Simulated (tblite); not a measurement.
**GFN1-xTB run of AlNH3ClO (SMILES [NH2][Al]([OH])[Cl])**

What is the energy difference between two shapes of AlNH3ClO at GFN1-xTB? 

The calculation is run with tblite 0.8.0.

31 further runs of the same task are left out: 31 set aside as unsound or not needed.

## Step 1: The molecule

AlNH3ClO has 7 atoms, charge 0, and is taken as a singlet. As SMILES, `[NH2][Al]([OH])[Cl]`. The shape was relaxed beforehand at GFN1-xTB. This is one conformer, not always the lowest.

Bond lengths: N1–Al2 1.795 Å, Al2–O3 1.679 Å, Al2–Cl4 2.072 Å, N1–H5 1.013 Å, N1–H6 1.013 Å, O3–H7 0.952 Å. Angles: N1–Al2–O3 122.7°, N1–Al2–Cl4 121.5°, O3–Al2–Cl4 114.5°, Al2–N1–H5 116.0°, Al2–N1–H6 115.4°, Al2–O3–H7 154.3°, H5–N1–H6 107.1°.

## Step 2: Vibrational wavenumbers at GFN1-xTB

File geom.xyz:

```xyz
7

N     -0.748256     1.111744     0.246822
Al    -0.062053    -0.458142    -0.288628
O      1.280698    -1.155843     0.439103
Cl    -1.111930    -1.723626    -1.549695
H     -1.340951     1.588503    -0.421933
H     -0.073904     1.788424     0.583766
H      2.056386    -1.151049     0.990574
```

File calc.py:

```python
import json
import numpy as np
from tblite.interface import Calculator
from tblite.interface import symbols_to_numbers
from ase.data import atomic_masses

symbols = list(map(str, np.loadtxt("geom.xyz", skiprows=2, usecols=0, dtype=str, ndmin=1)))
numbers = np.array(symbols_to_numbers(symbols))
positions = np.loadtxt("geom.xyz", skiprows=2, usecols=(1, 2, 3), ndmin=2) / 0.5291772

tb = Calculator("GFN1-xTB", numbers, positions, charge=0, uhf=0)
tb.set("verbosity", 0)
tb.set("accuracy", 0.01)
result = tb.singlepoint()
h = 0.005  # bohr
n = positions.size
H, D = np.zeros((n, n)), np.zeros((n, 3))
for a in range(n):
    g, d = [], []
    for sign in (1, -1):
        x = positions.ravel().copy()
        x[a] += sign * h
        tb.update(x.reshape(-1, 3))
        y = tb.singlepoint()
        g.append(y.get('gradient').ravel())
        d.append(y.get('dipole'))
    H[a], D[a] = (g[0] - g[1]) / (2 * h), (d[0] - d[1]) / (2 * h)
mass = np.repeat(atomic_masses[numbers], 3)
H = (H + H.T) / 2 / np.sqrt(np.outer(mass, mass))
# project out translations and rotations
com = positions - atomic_masses[numbers] @ positions / atomic_masses[numbers].sum()
T = [np.tile(v, len(numbers)) for v in np.eye(3)] + [np.cross(com, v).ravel() for v in np.eye(3)]
U, sv, _ = np.linalg.svd((np.array(T) * np.sqrt(mass)).T)
Q = U[:, (sv > 1e-3 * sv.max()).sum():]
w, V = np.linalg.eigh(Q.T @ H @ Q)
freq = np.sign(w) * np.sqrt(np.abs(w)) * 5140.487
inten = (((Q @ V).T / np.sqrt(mass)) @ D) ** 2
inten = inten.sum(axis=1) * 974.88
print(f"E = {result.get('energy'):.8f} Eh, max gradient {np.abs(result.get('gradient')).max():.2e} Eh/bohr")
print("mode   frequency/cm^-1   IR/(km/mol)")
for i, (v, s) in enumerate(zip(freq, inten), 1):
    print(f"{i:4d} {v:14.2f} {s:14.3f}")
zpe = freq[freq > 0].sum() / 2 / 219474.63
print(f"imaginary modes: {(freq < -10).sum()}, zero-point energy {zpe:.6f} Eh = {zpe * 2625.4996:.4f} kJ/mol")
out = {k: np.asarray(result.get(k)).tolist() for k in ("energy", "gradient", "charges", "dipole", "orbital-energies", "orbital-occupations")}
out.update(symbols=symbols, positions=(positions * 0.529177210903).tolist(), frequencies=freq.tolist(), intensities=inten.tolist(), zpe=zpe)
json.dump(out, open("results.json", "w"))
```

Started as:

```sh
$ python calc.py
```

Log:

```text
E = -15.21244709 Eh, max gradient 2.53e-05 Eh/bohr
mode   frequency/cm^-1   IR/(km/mol)
   1         148.49          8.591
   2         159.68         67.365
   3         187.07        104.510
   4         221.72         88.242
   5         227.39        122.166
   6         346.62        203.986
   7         454.46        121.268
   8         513.18        254.099
   9         655.35         28.166
  10         677.08        316.329
  11         778.23        264.813
  12        1499.23         49.057
  13        3394.12          1.784
  14        3455.14          4.015
  15        3770.63         54.179
imaginary modes: 0, zero-point energy 0.037563 Eh = 98.6223 kJ/mol
```

Wall time 0.51 s (1 thread of Intel Xeon at 2.70GHz, shared host).

## Step 3: The distorted shape: energy and gradient at GFN1-xTB

File calc.py:

```python
# GFN1-xTB energy and gradient with ASE
import json
import numpy as np
from ase import Atom, Atoms
from tblite.ase import TBLite
from ase.units import Hartree
from ase.units import Debye

atoms = Atoms([
    Atom("N", (-0.376807, 1.039776, 0.168610)),
    Atom("Al", (0.185573, -0.618344, -0.129760)),
    Atom("O", (1.533603, -1.190494, 0.611030)),
    Atom("Cl", (-0.833557, -1.838454, -1.390350)),
    Atom("H", (-1.441330, 1.587670, -0.363580)),
    Atom("H", (0.084723, 1.701136, 0.772560)),
    Atom("H", (2.321823, -1.439944, 1.068420)),
])
start = atoms.get_positions()

atoms.calc = TBLite(method="GFN1-xTB", charge=0, accuracy=0.1, spin_polarization=1.0)
print(f"Energy: {atoms.get_potential_energy() / Hartree:.6f} Eh")
print(f"Dipole: {np.linalg.norm(atoms.get_dipole_moment()) / Debye:.4f} D")
for a, q in zip(atoms, atoms.get_charges()):
    print(f"{a.symbol}{a.index + 1} {q:+.4f}")
print("Forces (eV/angstrom):")
for a, F in zip(atoms, atoms.get_forces()):
    print(f"{a.symbol:<2} {F[0]:11.6f} {F[1]:11.6f} {F[2]:11.6f}")
json.dump(dict(energy=atoms.get_potential_energy(), forces=atoms.get_forces().tolist(), dipole=atoms.get_dipole_moment().tolist(), charges=atoms.get_charges().tolist(),
               symbols=atoms.get_chemical_symbols(), start=start.tolist(), final=atoms.positions.tolist()), open("results.json", "w"))
```

Started as:

```sh
$ python calc.py
```

Log:

```text
------------------------------------------------------------
  cycle        total energy    energy error   density error
------------------------------------------------------------
      1     -14.98819667429  -1.5068258E+01   4.7912874E-01
      2     -15.16441794347  -1.7622127E-01   2.0913144E-01
      3     -15.16930525722  -4.8873138E-03   7.3414674E-02
      4     -15.17028437264  -9.7911542E-04   1.6274176E-02
      5     -15.17096017707  -6.7580442E-04   4.4839644E-03
      6     -15.17098310189  -2.2924827E-05   1.2361668E-03
      7     -15.17098714169  -4.0397988E-06   6.1358419E-04
      8     -15.17098859431  -1.4526134E-06   1.5294050E-04
      9     -15.17098867652  -8.2218246E-08   5.4648512E-05
     10     -15.17098868878  -1.2252420E-08   6.7851972E-06
     11     -15.17098868897  -1.9047519E-10   8.0285020E-07
------------------------------------------------------------

 total:                                   0.007 sec
Energy: -15.170989 Eh
Dipole: 3.1949 D
N1 -0.5162
Al2 +0.5433
O3 -0.6170
Cl4 -0.1541
H5 +0.1655
H6 +0.2192
H7 +0.3593
Forces (eV/angstrom):
N    -3.828891    1.818428   -1.970692
Al   -0.346763    0.715975    0.048765
O     0.333433   -0.159998    0.172861
Cl   -0.336119   -0.429244   -0.424242
H     4.213584   -2.093550    2.132409
H    -0.227751    0.197918   -0.078859
H     0.192507   -0.049528    0.119758
```

Run time: 0.22 s. Hardware: 1 thread of Intel Xeon at 2.70GHz, shared host.

## Step 4: What came out

At GFN1-xTB:

| quantity | value |
| --- | --- |
| first shape: total energy | -15.21245 Eh |
| first shape: dipole moment | 4.50 D |
| first shape: HOMO energy | -11.25 eV |
| first shape: LUMO energy | -6.84 eV |
| first shape: HOMO–LUMO gap | 4.41 eV |
| first shape: largest force on an atom | 0.002 eV/Å |
| first shape: lowest harmonic wavenumber | 148 cm⁻¹ |
| first shape: highest harmonic wavenumber | 3771 cm⁻¹ |
| first shape: zero-point energy | 98.6 kJ/mol |
| distorted shape: total energy | -15.17099 Eh |
| distorted shape: dipole moment | 3.19 D |
| distorted shape: largest force on an atom | 5.166 eV/Å |
| energy change with the atoms displaced | 1.128 eV |

What this shows: With the atoms displaced the energy rises by 1.13 eV (26 kcal/mol). All 15 modes (first shape) are real, so the shape is a minimum at this level. Mulliken charges (distorted shape) run from -0.62 on O3 to +0.54 on Al2.
